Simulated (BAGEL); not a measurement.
# ROHF/6-31G(d) (density fitting with qzvpp-jkfit, spherical functions) run of CHBCl2N (SMILES [N]=CB(Cl)Cl)

What is the vertical doublet–quartet gap of CHBCl2N at ROHF/6-31G* (density fitting with qzvpp-jkfit, spherical functions)? 

Program for the calculation: BAGEL 1.2.2.

1 further run of the same task is left out (set aside as unsound or not needed).

**1. The molecule**

CHBCl2N: 6 atoms, total charge 0, spin state doublet. SMILES: `[N]=CB(Cl)Cl`. The shape is that of a GFN2-xTB optimisation.

Bond lengths: N1–C2 1.221 Å, C2–B3 1.608 Å, B3–Cl4 1.697 Å, B3–Cl5 1.711 Å, C2–H6 1.102 Å. Angles: N1–C2–B3 125.9°, C2–B3–Cl4 120.5°, C2–B3–Cl5 118.6°, Cl4–B3–Cl5 120.9°, N1–C2–H6 121.0°, B3–C2–H6 113.1°.

**2. The energy at ROHF/6-31G(d) (density fitting with qzvpp-jkfit, spherical functions)**

job.json

```json
{ "bagel" : [

{
  "title" : "molecule",
  "basis" : "6-31gs.json",
  "df_basis" : "qzvpp-jkfit",
  "angstrom" : true,
  "geometry" : [
    { "atom" : "N", "xyz" : [      -0.555530,      -1.024250,       1.493430 ] },
    { "atom" : "C", "xyz" : [      -0.194990,      -0.037930,       0.870280 ] },
    { "atom" : "B", "xyz" : [       0.149890,       0.011990,      -0.699060 ] },
    { "atom" : "Cl", "xyz" : [      -0.029530,      -1.371740,      -1.665500 ] },
    { "atom" : "Cl", "xyz" : [       0.701870,       1.486220,      -1.369830 ] },
    { "atom" : "H", "xyz" : [      -0.071720,       0.935720,       1.370680 ] }
  ]
},

{ "title" : "rohf", "nopen" : 1 },

{ "title" : "print", "file" : "orbitals.molden", "orbitals" : true }

]}
```

The basis set 6-31G* is read from a file made from the Basis Set Exchange's data (not shown).

Command:

```sh
BAGEL_NUM_THREADS=1 BAGEL job.json > job.out
```

Log:

```text
* using 1 threads per process

  ===============================================================
  ===============================================================

  *** Geometry ***

  { "atom" : "N", "xyz" : [     -1.049800,     -1.935552,      2.822174 ] },
  { "atom" : "C", "xyz" : [     -0.368478,     -0.071677,      1.644591 ] },
  { "atom" : "B", "xyz" : [      0.283251,      0.022658,     -1.321032 ] },
  { "atom" : "Cl", "xyz" : [     -0.055804,     -2.592213,     -3.147339 ] },
  { "atom" : "Cl", "xyz" : [      1.326342,      2.808549,     -2.588604 ] },
  { "atom" : "H", "xyz" : [     -0.135531,      1.768255,      2.590210 ] },

  Number of auxiliary basis functions:      501

  Since a DF basis is specified, we compute 2- and 3-index integrals:
    o Being stored without compression. Storage requirement is 0.026 GB

  Number of basis functions:       80
  Number of electrons      :       53

    * METHOD: MOLECULE                             0.22

  *** Open-shell HF ***

  === Nuclear Repulsion ===
   224.0866888295

      * DIIS with orbital gradients will be used.

  === ROHF iteration (6-31gs.json) ===
      0      -1036.38045572          0.03383858           0.13
      1      -1036.47455591          0.02811734           0.12
      2      -1036.51475208          0.02283893           0.12
      3      -1036.57440403          0.00238972           0.12
      4      -1036.57742817          0.00097069           0.13
      5      -1036.57816169          0.00032804           0.12
      6      -1036.57833041          0.00008745           0.12
      7      -1036.57839066          0.00004152           0.12
      8      -1036.57839368          0.00002658           0.12
      9      -1036.57839542          0.00001531           0.12
     10      -1036.57839635          0.00000738           0.12
     11      -1036.57839626          0.00000322           0.12
     12      -1036.57839631          0.00000133           0.12
     13      -1036.57839624          0.00000052           0.12
     14      -1036.57839628          0.00000023           0.13
     15      -1036.57839630          0.00000008           0.13
     16      -1036.57839631          0.00000003           0.13
     17      -1036.57839632          0.00000002           0.12
     18      -1036.57839632          0.00000001           0.12
     19      -1036.57839632          0.00000001           0.12
    * SCF iteration converged.

    * S^2 (ROHF) is 0.7500

    * Permanent dipole moment:
           (   -0.171558,    -0.646561,     0.118714) a.u.

    * METHOD: ROHF                                 2.66

    * METHOD: PRINT                                0.01

  ===============================================================
```

It took 3.3 s on 1 thread of Arm Neoverse V2, shared host; peak memory 0.12 GiB.

**3. The quartet at the same level**

input.json

```json
{ "bagel": [

{
  "title": "molecule",
  "basis": "6-31gs.json",
  "df_basis": "qzvpp-jkfit",
  "angstrom": true,
  "geometry": [
    { "atom": "N", "xyz": [      -0.555530,      -1.024250,       1.493430 ] },
    { "atom": "C", "xyz": [      -0.194990,      -0.037930,       0.870280 ] },
    { "atom": "B", "xyz": [       0.149890,       0.011990,      -0.699060 ] },
    { "atom": "Cl", "xyz": [      -0.029530,      -1.371740,      -1.665500 ] },
    { "atom": "Cl", "xyz": [       0.701870,       1.486220,      -1.369830 ] },
    { "atom": "H", "xyz": [      -0.071720,       0.935720,       1.370680 ] }
  ]
},

{ "title": "rohf", "nopen": 3 },

{ "title": "print", "file": "orbitals.molden", "orbitals": true }

]}
```

The basis set 6-31G* is read from a file made from the Basis Set Exchange's data (not shown).

Command:

```sh
BAGEL_NUM_THREADS=1 BAGEL input.json > input.out
```

Log:

```text
* using 1 threads per process

  ===============================================================
  ===============================================================

  *** Geometry ***

  { "atom" : "N", "xyz" : [     -1.049800,     -1.935552,      2.822174 ] },
  { "atom" : "C", "xyz" : [     -0.368478,     -0.071677,      1.644591 ] },
  { "atom" : "B", "xyz" : [      0.283251,      0.022658,     -1.321032 ] },
  { "atom" : "Cl", "xyz" : [     -0.055804,     -2.592213,     -3.147339 ] },
  { "atom" : "Cl", "xyz" : [      1.326342,      2.808549,     -2.588604 ] },
  { "atom" : "H", "xyz" : [     -0.135531,      1.768255,      2.590210 ] },

  Number of auxiliary basis functions:      501

  Since a DF basis is specified, we compute 2- and 3-index integrals:
    o Being stored without compression. Storage requirement is 0.026 GB

  Number of basis functions:       80
  Number of electrons      :       53

    * METHOD: MOLECULE                             0.22

  *** Open-shell HF ***

  === Nuclear Repulsion ===
   224.0866888295

      * DIIS with orbital gradients will be used.

  === ROHF iteration (6-31gs.json) ===
      0      -1036.02430983          0.03699427           0.13
      1      -1035.77739148          0.05581929           0.13
      2      -1035.21999233          0.07703891           0.13
      3      -1036.33580451          0.01296500           0.13
      4      -1036.38277946          0.00399982           0.14
      5      -1036.39231952          0.00195345           0.13
      6      -1036.39600077          0.00122863           0.13
      7      -1036.39743579          0.00061426           0.13
      8      -1036.39797497          0.00028031           0.13
      9      -1036.39820780          0.00020730           0.13
[... 26 lines of this table left out ...]
     36      -1036.39814003          0.00000002           0.14
     37      -1036.39814003          0.00000001           0.13
     38      -1036.39814003          0.00000001           0.13
     39      -1036.39814003          0.00000001           0.13
    * SCF iteration converged.

    * S^2 (ROHF) is 3.7500

    * Permanent dipole moment:
           (    0.274900,     0.189010,    -1.085637) a.u.

    * METHOD: ROHF                                 5.23

    * METHOD: PRINT                                0.01

  ===============================================================
```

It took 6 s on 1 thread of Arm Neoverse V2, shared host; peak memory 0.12 GiB.

**4. Summary of results**

Level: ROHF/6-31G* (density fitting with qzvpp-jkfit, spherical functions).

| quantity | value |
| --- | --- |
| doublet: total energy | -1036.57840 Eh |
| doublet: dipole moment | 1.73 D |
| doublet: ⟨S²⟩ | 0.750 |
| quartet: total energy | -1036.39814 Eh |
| quartet: dipole moment | 2.89 D |
| quartet: ⟨S²⟩ | 3.750 |
| vertical energy of the quartet above the doublet | 4.905 eV |

What this shows: At this shape the quartet lies 4.91 eV (473 kJ/mol) above the doublet.
